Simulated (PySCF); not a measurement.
# C3H6BGa: NMR shifts at several levels of theory

How much do the NMR shifts of C3H6BGa (`B[CH2][GaH][C]#C`) depend on the level of theory, and what does each level cost?

Computed with PySCF 2.14.0, with density-fitted response routines of our own, on a single molecule in the gas phase. Atoms are numbered from 0 throughout.

1 further run of the same task is left out (for a known fault of the program).

### Step 1. The starting structure

11 atoms, charge 0, multiplicity 1; geometry from: GFN2-xTB. The atoms were then displaced at random by about 0.01 Å, so the start is not that level's minimum.

Bonds of the start (Å): B0–C1 1.51, C1–Ga2 2.05, Ga2–C3 2.02, C3–C4 1.18, B0–H5 1.20, B0–H6 1.17, C1–H7 1.08, C1–H8 1.11, Ga2–H9 1.58, C4–H10 1.05.

### Step 2. Geometry optimisation at PBE0-D3(BJ)/def2-SVP

Job settings and geometry (Å):

```
{"job": {"xc": "PBE0", "basis": "def2-SVP", "d3": "d3bj", "grid": 1, "shake": 0.01, "kind": "geom"}, "charge": 0, "multiplicity": 1}
B     -1.916620     0.566030     0.107150
C     -1.102950     0.175340     1.316890
Ga     0.305820    -0.959270     0.353960
C      2.062060    -0.201300    -0.285780
C      3.067990     0.266140    -0.679280
H     -1.656770     1.555340    -0.515340
H     -2.820310    -0.083420    -0.257080
H     -1.553230    -0.475950     2.048120
H     -0.531160     0.973580     1.843050
H      0.210120    -2.520820     0.135640
H      3.973160     0.678500    -1.003150
```

Command:

```bash
$ OMP_NUM_THREADS=1 python probes_run.py task.json out
```

This one command runs all jobs of the session in turn.

Standard output:

```text
step   0  E = -2066.74726735  max force = 0.110832
step   1  E = -2066.75838081  max force = 0.007040
step   2  E = -2066.75896063  max force = 0.001371
step   3  E = -2066.75905410  max force = 0.000778
step   4  E = -2066.75909157  max force = 0.000953
step   5  E = -2066.75910078  max force = 0.000669
step   6  E = -2066.75910852  max force = 0.000533
step   7  E = -2066.75911064  max force = 0.000240
optimisation converged
```

It took 51 s on 1 thread of Intel Xeon Platinum 8259CL at 2.50GHz, shared host; peak memory 0.49 GiB.

Along the way:

```csv
step,energy from step 0 (eV),largest force component (eV/Å)
0,0.0000,5.6992
1,-0.3024,0.3620
2,-0.3182,0.0705
3,-0.3207,0.0400
4,-0.3218,0.0490
5,-0.3220,0.0344
6,-0.3222,0.0274
7,-0.3223,0.0123
```

Close pairs (by a distance rule), those that changed most:

```
  bond  before (Å)  after (Å)  change (Å)
Ga2–C3       2.017      1.915      -0.102
C1–Ga2       2.049      1.995      -0.054
 C3–C4       1.177      1.221      +0.044
 B0–H6       1.171      1.213      +0.042
C4–H10       1.046      1.076      +0.030
 C1–H7       1.078      1.101      +0.023
Ga2–H9       1.580      1.560      -0.019
 B0–C1       1.509      1.524      +0.015
```

The next job starts from the end point, and lists it.

```
                         at the end point                value
  point group (found at 0.08 Å tolerance)                   C1
rotational constants (GHz, main isotopes)  6.644, 1.997, 1.693
                        dipole moment (D)                 1.36
```

### Step 3. NMR shieldings: PBE0/pcSseg-2

Job settings and geometry (Å):

```
{"job": {"kind": "nmr", "xc": "PBE0", "basis": "pcSseg-2", "pop": false}, "charge": 0, "multiplicity": 1}
B     -1.895367     0.587182     0.112509
C     -1.007248     0.155962     1.273727
Ga     0.325600    -1.015339     0.361513
C      1.948101    -0.202599    -0.250228
C      2.980359     0.322250    -0.635855
H     -1.627507     1.569970    -0.544018
H     -2.836663    -0.094798    -0.233147
H     -1.466503    -0.520451     2.011243
H     -0.384835     0.940080     1.730545
H      0.112777    -2.554262     0.215356
H      3.889453     0.786257    -0.977266
```

Method: GIAO PBE0/pcSseg-2 NMR shielding, non-relativistic, gas phase.

Standard output:

```text
coarse grid: 42968 points
cycle   1  E = -2067.0629873636  dE = -2.892e-01  |g| = 1.222e+00  |ddm| = 2.451e+00
cycle   2  E = -2066.9442621398  dE =  1.187e-01  |g| = 1.664e+00  |ddm| = 1.222e+00
cycle   3  E = -2067.1940263753  dE = -2.498e-01  |g| = 1.039e-01  |ddm| = 7.011e-01
cycle   4  E = -2067.1944016235  dE = -3.752e-04  |g| = 4.318e-02  |ddm| = 6.238e-02
cycle   5  E = -2067.1948209392  dE = -4.193e-04  |g| = 1.324e-02  |ddm| = 4.588e-02
cycle   6  E = -2067.1948542213  dE = -3.328e-05  |g| = 6.624e-03  |ddm| = 1.302e-02
cycle   7  E = -2067.1948656530  dE = -1.143e-05  |g| = 1.073e-03  |ddm| = 5.725e-03
cycle   8  E = -2067.1948659401  dE = -2.871e-07  |g| = 3.181e-04  |ddm| = 1.016e-03
final grid: 90360 points
cycle   9  E = -2067.1949039198  dE = -2.254e-08  |g| = 4.106e-04  |ddm| = 3.247e-03
cycle  10  E = -2067.1949038766  dE =  4.320e-08  |g| = 5.823e-04  |ddm| = 8.001e-04
cycle  11  E = -2067.1949039636  dE = -8.703e-08  |g| = 9.690e-05  |ddm| = 4.504e-04
cycle  12  E = -2067.1949039658  dE = -2.177e-09  |g| = 1.464e-05  |ddm| = 7.389e-05
cycle  13  E = -2067.1949039659  dE = -5.411e-11  |g| = 5.035e-06  |ddm| = 1.553e-05
converged SCF energy = -2067.1949039659

GIAO shielding tensors (ppm)
atom      isotropic    diamagn.    paramagn.     s11        s22        s33       span
  0 B       23.229     191.796    -168.567    -55.775     -7.108    132.569    188.344
  1 C      123.096     243.762    -120.666     21.092    148.183    200.014    178.922
  2 Ga    1199.255    2642.094   -1442.839    930.147   1293.618   1373.999    443.853
  3 C       81.203     257.092    -175.888    -25.114    -19.571    288.295    313.409
  4 C       69.214     263.916    -194.702     -5.987     -4.066    217.695    223.682
  5 H       24.172      30.095      -5.923     17.766     25.973     28.777     11.011
  6 H       24.127      29.014      -4.887     18.014     26.192     28.176     10.162
  7 H       27.556      27.901      -0.345     24.842     25.830     31.996      7.154
  8 H       27.509      29.863      -2.354     24.995     25.443     32.089      7.094
  9 H       25.296      28.820      -3.525     20.206     20.310     35.370     15.164
 10 H       28.381      32.096      -3.714     23.968     24.420     36.757     12.789
```

Wall time 48 s (1 thread of Intel Xeon Platinum 8259CL at 2.50GHz, shared host); peak memory 1.1 GiB.

The references, computed at this level on geometries of the same kind, shield at (ppm): 1H TMS 31.25, 13C TMS 184.1, 11B BF3·OEt2 99.1, 71Ga GaH4- 1718. Their shielding less the atom's gives the shift. The references are single molecules in the gas phase. Shifts against hydride references such as AlH4− lie on their own scale. Atoms listed in one row are averaged.

```csv
atoms,environment,σ (ppm),δ (ppm)
C4,terminal alkyne carbon,69.2,114.9
C3,alkyne carbon,81.2,102.9
C1,sp3 CH2 bonded to B and Ga,123.1,61.0
"H5, H6",hydrogen on a boron bonded to C,24.15,7.10
H9,hydrogen on a Ga bonded to 2 C,25.30,5.95
"H7, H8",hydrogen on an sp3 CH2 bonded to B and Ga,27.53,3.71
H10,hydrogen on a terminal alkyne carbon,28.38,2.86
B0,"boron bonded to C, 2 H",23.2,75.8
Ga2,"Ga bonded to 2 C, H",1199,518
```

### Step 4. Nuclear shieldings: mPW1PW91/pcSseg-2

The job, as its differences from that of step 3:

```diff
@@ -1,2 +1,2 @@
-{"job": {"kind": "nmr", "xc": "PBE0", "basis": "pcSseg-2", "pop": false}, "charge": 0, "multiplicity": 1}
+{"job": {"kind": "nmr", "xc": "mPW1PW91", "basis": "pcSseg-2", "pop": false}, "charge": 0, "multiplicity": 1}
 B     -1.895367     0.587182     0.112509
```

With the program's defaults for keys left out, this is: GIAO mPW1PW91/pcSseg-2 NMR shielding, non-relativistic, gas phase.

Standard output:

```text
coarse grid: 42968 points
cycle   1  E = -2067.6272682850  dE = -2.877e-01  |g| = 1.207e+00  |ddm| = 2.431e+00
cycle   2  E = -2067.5105662213  dE =  1.167e-01  |g| = 1.646e+00  |ddm| = 1.240e+00
cycle   3  E = -2067.7574850807  dE = -2.469e-01  |g| = 1.051e-01  |ddm| = 7.000e-01
cycle   4  E = -2067.7578720509  dE = -3.870e-04  |g| = 4.357e-02  |ddm| = 6.342e-02
cycle   5  E = -2067.7583056467  dE = -4.336e-04  |g| = 1.221e-02  |ddm| = 4.802e-02
cycle   6  E = -2067.7583313828  dE = -2.574e-05  |g| = 6.921e-03  |ddm| = 1.251e-02
cycle   7  E = -2067.7583437726  dE = -1.239e-05  |g| = 1.145e-03  |ddm| = 5.728e-03
cycle   8  E = -2067.7583441010  dE = -3.284e-07  |g| = 3.227e-04  |ddm| = 1.060e-03
final grid: 90360 points
cycle   9  E = -2067.7583693848  dE = -2.990e-08  |g| = 4.067e-04  |ddm| = 3.287e-03
cycle  10  E = -2067.7583693441  dE =  4.061e-08  |g| = 5.722e-04  |ddm| = 8.083e-04
cycle  11  E = -2067.7583694284  dE = -8.423e-08  |g| = 9.294e-05  |ddm| = 4.431e-04
cycle  12  E = -2067.7583694303  dE = -1.952e-09  |g| = 1.607e-05  |ddm| = 7.471e-05
cycle  13  E = -2067.7583694304  dE = -6.139e-11  |g| = 5.843e-06  |ddm| = 1.739e-05
converged SCF energy = -2067.7583694304

GIAO shielding tensors (ppm)
atom      isotropic    diamagn.    paramagn.     s11        s22        s33       span
  0 B       23.871     192.236    -168.364    -54.710     -5.742    132.066    186.776
  1 C      123.237     243.805    -120.568     22.145    148.223    199.343    177.198
  2 Ga    1194.886    2642.824   -1447.938    924.431   1290.897   1369.331    444.900
  3 C       80.881     256.225    -175.343    -25.609    -20.184    288.438    314.047
  4 C       68.947     264.295    -195.348     -6.578     -4.719    218.139    224.717
  5 H       24.287      30.203      -5.917     17.947     26.052     28.861     10.914
  6 H       24.246      29.105      -4.860     18.195     26.274     28.267     10.072
  7 H       27.662      27.945      -0.284     24.968     25.910     32.106      7.138
  8 H       27.611      29.922      -2.312     25.118     25.537     32.176      7.058
  9 H       25.356      28.914      -3.558     20.259     20.374     35.434     15.175
 10 H       28.445      32.025      -3.581     24.034     24.481     36.819     12.784
```

It took 49 s on 1 thread of Intel Xeon Platinum 8259CL at 2.50GHz, shared host; peak memory 1.2 GiB.

This run: δ C4 114.6, C3 102.6, C1 60.3, B0 75.2, H5 7.03, H9 5.94 ppm (means over like atoms).

### Step 5. Nuclear shieldings: WP04/pcSseg-2

The job, as its differences from that of step 4:

```diff
@@ -1,2 +1,2 @@
-{"job": {"kind": "nmr", "xc": "mPW1PW91", "basis": "pcSseg-2", "pop": false}, "charge": 0, "multiplicity": 1}
+{"job": {"kind": "nmr", "xc": "WP04", "basis": "pcSseg-2", "pop": false}, "charge": 0, "multiplicity": 1}
 B     -1.895367     0.587182     0.112509
```

Level: GIAO WP04/pcSseg-2 NMR shielding, non-relativistic, gas phase.

Standard output:

```text
coarse grid: 42968 points
cycle   1  E = -2081.9327252238  dE = -3.234e-01  |g| = 8.228e-01  |ddm| = 2.533e+00
cycle   2  E = -2081.7861577738  dE =  1.466e-01  |g| = 1.093e+00  |ddm| = 1.592e+00
cycle   3  E = -2082.0799189735  dE = -2.938e-01  |g| = 1.706e-01  |ddm| = 9.585e-01
cycle   4  E = -2082.0820488700  dE = -2.130e-03  |g| = 7.993e-02  |ddm| = 9.583e-02
cycle   5  E = -2082.0828176479  dE = -7.688e-04  |g| = 3.005e-02  |ddm| = 6.181e-02
cycle   6  E = -2082.0830183784  dE = -2.007e-04  |g| = 1.267e-02  |ddm| = 2.747e-02
cycle   7  E = -2082.0830572512  dE = -3.887e-05  |g| = 2.408e-03  |ddm| = 9.801e-03
cycle   8  E = -2082.0830584567  dE = -1.206e-06  |g| = 7.809e-04  |ddm| = 2.210e-03
final grid: 90360 points
cycle   9  E = -2082.0830907488  dE =  1.523e-07  |g| = 1.229e-03  |ddm| = 4.919e-03
cycle  10  E = -2082.0830896335  dE =  1.115e-06  |g| = 2.384e-03  |ddm| = 2.557e-03
cycle  11  E = -2082.0830910722  dE = -1.439e-06  |g| = 6.246e-04  |ddm| = 1.770e-03
cycle  12  E = -2082.0830911710  dE = -9.879e-08  |g| = 4.100e-05  |ddm| = 4.433e-04
cycle  13  E = -2082.0830911714  dE = -4.493e-10  |g| = 7.071e-06  |ddm| = 4.125e-05
converged SCF energy = -2082.0830911714

GIAO shielding tensors (ppm)
atom      isotropic    diamagn.    paramagn.     s11        s22        s33       span
  0 B       22.065     191.944    -169.879    -53.545     -2.334    122.073    175.618
  1 C      120.275     242.588    -122.313     31.771    142.303    186.752    154.981
  2 Ga    1229.215    2646.840   -1417.626    975.529   1344.284   1367.831    392.302
  3 C       75.225     262.756    -187.531    -32.652    -28.190    286.518    319.170
  4 C       67.055     266.632    -199.577    -12.660    -11.578    225.403    238.063
  5 H       25.554      31.182      -5.628     19.817     27.048     29.796      9.979
  6 H       25.534      29.809      -4.276     20.066     27.268     29.267      9.201
  7 H       28.639      28.322       0.317     26.167     26.787     32.964      6.797
  8 H       28.573      30.371      -1.798     26.207     26.650     32.861      6.654
  9 H       26.392      29.282      -2.890     21.340     21.365     36.472     15.132
 10 H       29.104      31.686      -2.582     24.697     25.078     37.537     12.840
```

It took 47 s on 1 thread of Intel Xeon Platinum 8259CL at 2.50GHz, shared host; peak memory 1.2 GiB.

This run: δ C4 105.0, C3 96.9, C1 51.8, B0 72.1, H5 6.07, H9 5.22 ppm (means over like atoms).

### Step 6. Nuclear shieldings: B97-2/pcSseg-2

The job, as its differences from that of step 5:

```diff
@@ -1,2 +1,2 @@
-{"job": {"kind": "nmr", "xc": "WP04", "basis": "pcSseg-2", "pop": false}, "charge": 0, "multiplicity": 1}
+{"job": {"kind": "nmr", "xc": "B97-2", "basis": "pcSseg-2", "pop": false}, "charge": 0, "multiplicity": 1}
 B     -1.895367     0.587182     0.112509
```

Method: GIAO B97-2/pcSseg-2 NMR shielding, non-relativistic, gas phase.

Standard output:

```text
coarse grid: 42968 points
cycle   1  E = -2067.9632971815  dE = -3.110e-01  |g| = 1.076e+00  |ddm| = 2.440e+00
cycle   2  E = -2067.8553322806  dE =  1.080e-01  |g| = 1.471e+00  |ddm| = 1.220e+00
cycle   3  E = -2068.0804169465  dE = -2.251e-01  |g| = 1.175e-01  |ddm| = 7.081e-01
cycle   4  E = -2068.0809150880  dE = -4.981e-04  |g| = 4.677e-02  |ddm| = 6.587e-02
cycle   5  E = -2068.0814217877  dE = -5.067e-04  |g| = 1.058e-02  |ddm| = 4.988e-02
cycle   6  E = -2068.0814353089  dE = -1.352e-05  |g| = 7.856e-03  |ddm| = 1.187e-02
cycle   7  E = -2068.0814512072  dE = -1.590e-05  |g| = 1.376e-03  |ddm| = 6.254e-03
cycle   8  E = -2068.0814516823  dE = -4.751e-07  |g| = 3.695e-04  |ddm| = 1.259e-03
final grid: 90360 points
cycle   9  E = -2068.0814757125  dE = -3.177e-08  |g| = 4.665e-04  |ddm| = 3.418e-03
cycle  10  E = -2068.0814756646  dE =  4.791e-08  |g| = 6.301e-04  |ddm| = 1.002e-03
cycle  11  E = -2068.0814757744  dE = -1.098e-07  |g| = 6.067e-05  |ddm| = 5.494e-04
cycle  12  E = -2068.0814757750  dE = -6.148e-10  |g| = 1.864e-05  |ddm| = 5.175e-05
converged SCF energy = -2068.0814757750

GIAO shielding tensors (ppm)
atom      isotropic    diamagn.    paramagn.     s11        s22        s33       span
  0 B       28.221     192.299    -164.078    -47.808      0.805    131.667    179.474
  1 C      125.766     243.929    -118.164     29.072    149.462    198.764    169.692
  2 Ga    1208.026    2643.531   -1435.505    942.862   1306.129   1375.087    432.226
  3 C       83.604     257.068    -173.464    -20.759    -15.466    287.036    307.794
  4 C       72.625     264.286    -191.660     -1.836     -0.080    219.793    221.629
  5 H       24.500      30.384      -5.884     18.341     26.178     28.983     10.642
  6 H       24.459      29.170      -4.711     18.587     26.395     28.396      9.808
  7 H       27.826      27.893      -0.067     25.177     26.035     32.266      7.089
  8 H       27.778      30.010      -2.232     25.289     25.738     32.308      7.019
  9 H       25.482      29.046      -3.563     20.397     20.510     35.539     15.143
 10 H       28.514      32.274      -3.760     24.065     24.512     36.965     12.901
```

It took 46 s on 1 thread of Intel Xeon Platinum 8259CL at 2.50GHz, shared host; peak memory 1.2 GiB.

Key values: δ C4 110.8, C3 99.9, C1 57.7, B0 71.9, H5 6.88, H9 5.88 ppm (means over like atoms).

### Step 7. NMR shieldings: BHandHLYP/pcSseg-2

The job, as its differences from that of step 6:

```diff
@@ -1,2 +1,2 @@
-{"job": {"kind": "nmr", "xc": "B97-2", "basis": "pcSseg-2", "pop": false}, "charge": 0, "multiplicity": 1}
+{"job": {"kind": "nmr", "xc": "BHandHLYP", "basis": "pcSseg-2", "pop": false}, "charge": 0, "multiplicity": 1}
 B     -1.895367     0.587182     0.112509
```

With the program's defaults for keys left out, this is: GIAO BHandHLYP/pcSseg-2 NMR shielding, non-relativistic, gas phase.

Standard output:

```text
coarse grid: 42968 points
cycle   1  E = -2067.4321641904  dE = -2.547e-01  |g| = 9.681e-01  |ddm| = 2.424e+00
cycle   2  E = -2067.4278382654  dE =  4.326e-03  |g| = 1.085e+00  |ddm| = 9.330e-01
cycle   3  E = -2067.5188853006  dE = -9.105e-02  |g| = 8.431e-02  |ddm| = 4.084e-01
cycle   4  E = -2067.5193569043  dE = -4.716e-04  |g| = 2.896e-02  |ddm| = 6.099e-02
cycle   5  E = -2067.5195769476  dE = -2.200e-04  |g| = 3.828e-03  |ddm| = 4.037e-02
cycle   6  E = -2067.5195816940  dE = -4.746e-06  |g| = 2.172e-03  |ddm| = 7.205e-03
final grid: 90360 points
cycle   7  E = -2067.5195941235  dE =  3.300e-07  |g| = 2.591e-03  |ddm| = 3.951e-03
cycle   8  E = -2067.5195925701  dE =  1.553e-06  |g| = 3.653e-03  |ddm| = 4.578e-03
cycle   9  E = -2067.5195957153  dE = -3.145e-06  |g| = 4.511e-04  |ddm| = 2.857e-03
cycle  10  E = -2067.5195957675  dE = -5.220e-08  |g| = 6.031e-05  |ddm| = 3.386e-04
cycle  11  E = -2067.5195957700  dE = -2.496e-09  |g| = 3.631e-05  |ddm| = 6.954e-05
cycle  12  E = -2067.5195957711  dE = -1.135e-09  |g| = 1.134e-05  |ddm| = 6.411e-05
cycle  13  E = -2067.5195957712  dE = -3.365e-11  |g| = 2.419e-06  |ddm| = 9.864e-06
converged SCF energy = -2067.5195957712

GIAO shielding tensors (ppm)
atom      isotropic    diamagn.    paramagn.     s11        s22        s33       span
  0 B       28.347     190.110    -161.763    -50.086      2.747    132.380    182.467
  1 C      128.709     241.896    -113.187     30.504    154.345    201.279    170.775
  2 Ga    1251.854    2641.107   -1389.253    980.817   1360.708   1414.037    433.220
  3 C       83.326     256.356    -173.030    -23.822    -21.215    295.014    318.836
  4 C       67.857     261.792    -193.934     -8.190     -7.050    218.812    227.002
  5 H       24.713      30.103      -5.390     18.705     26.278     29.158     10.453
  6 H       24.680      29.072      -4.392     18.958     26.506     28.577      9.619
  7 H       28.206      28.238      -0.032     25.618     26.299     32.701      7.083
  8 H       28.156      30.025      -1.869     25.684     26.160     32.623      6.939
  9 H       25.791      29.000      -3.209     20.656     20.765     35.952     15.296
 10 H       28.511      32.430      -3.920     24.071     24.464     36.996     12.926
```

It took 49 s on 1 thread of Intel Xeon Platinum 8259CL at 2.50GHz, shared host; peak memory 1.2 GiB.

In short: δ C4 116.4, C3 100.9, C1 55.6, B0 75.2, H5 6.75, H9 5.66 ppm (means over like atoms).

### Step 8. NMR shieldings: CAM-B3LYP/pcSseg-2

The job, as its differences from that of step 7:

```diff
@@ -1,2 +1,2 @@
-{"job": {"kind": "nmr", "xc": "BHandHLYP", "basis": "pcSseg-2", "pop": false}, "charge": 0, "multiplicity": 1}
+{"job": {"kind": "nmr", "xc": "CAM-B3LYP", "basis": "pcSseg-2", "pop": false}, "charge": 0, "multiplicity": 1}
 B     -1.895367     0.587182     0.112509
```

Level: GIAO CAM-B3LYP/pcSseg-2 NMR shielding, non-relativistic, gas phase.

Standard output:

```text
coarse grid: 42968 points
cycle   1  E = -2067.5624983095  dE = -2.451e-01  |g| = 1.191e+00  |ddm| = 2.366e+00
cycle   2  E = -2067.5162627507  dE =  4.624e-02  |g| = 1.497e+00  |ddm| = 9.956e-01
cycle   3  E = -2067.6756169189  dE = -1.594e-01  |g| = 1.036e-01  |ddm| = 5.028e-01
cycle   4  E = -2067.6763141946  dE = -6.973e-04  |g| = 3.646e-02  |ddm| = 8.603e-02
cycle   5  E = -2067.6766528846  dE = -3.387e-04  |g| = 5.658e-03  |ddm| = 4.300e-02
cycle   6  E = -2067.6766571125  dE = -4.228e-06  |g| = 5.052e-03  |ddm| = 9.691e-03
cycle   7  E = -2067.6766632653  dE = -6.153e-06  |g| = 1.152e-03  |ddm| = 4.958e-03
final grid: 90360 points
cycle   8  E = -2067.6766781678  dE =  3.119e-07  |g| = 1.696e-03  |ddm| = 2.642e-03
cycle   9  E = -2067.6766770036  dE =  1.164e-06  |g| = 2.794e-03  |ddm| = 3.328e-03
cycle  10  E = -2067.6766788453  dE = -1.842e-06  |g| = 1.958e-04  |ddm| = 2.117e-03
cycle  11  E = -2067.6766788537  dE = -8.364e-09  |g| = 3.089e-05  |ddm| = 1.187e-04
cycle  12  E = -2067.6766788542  dE = -5.466e-10  |g| = 1.972e-05  |ddm| = 3.673e-05
converged SCF energy = -2067.6766788542

GIAO shielding tensors (ppm)
atom      isotropic    diamagn.    paramagn.     s11        s22        s33       span
  0 B       18.992     189.720    -170.728    -63.156    -11.568    131.700    194.855
  1 C      121.838     241.040    -119.202     18.237    148.117    199.161    180.924
  2 Ga    1154.038    2640.630   -1486.592    853.212   1246.013   1362.890    509.678
  3 C       79.287     257.679    -178.392    -29.508    -25.305    292.674    322.182
  4 C       66.390     261.603    -195.213    -10.035     -8.621    217.825    227.860
  5 H       24.318      29.820      -5.502     17.890     26.135     28.929     11.038
  6 H       24.277      29.009      -4.732     18.145     26.361     28.325     10.179
  7 H       27.797      28.408      -0.611     25.181     26.076     32.134      6.953
  8 H       27.760      29.891      -2.131     25.379     25.694     32.208      6.829
  9 H       25.384      28.497      -3.113     20.360     20.410     35.382     15.022
 10 H       28.452      32.083      -3.632     24.061     24.485     36.809     12.749
```

Run time: 67 s. Hardware: 1 thread of Intel Xeon Platinum 8259CL at 2.50GHz, shared host; peak memory 1.4 GiB.

Key values: δ C4 116.2, C3 103.3, C1 60.7, B0 78.9, H5 7.04, H9 5.95 ppm (means over like atoms).

[end of part 1 of 2]
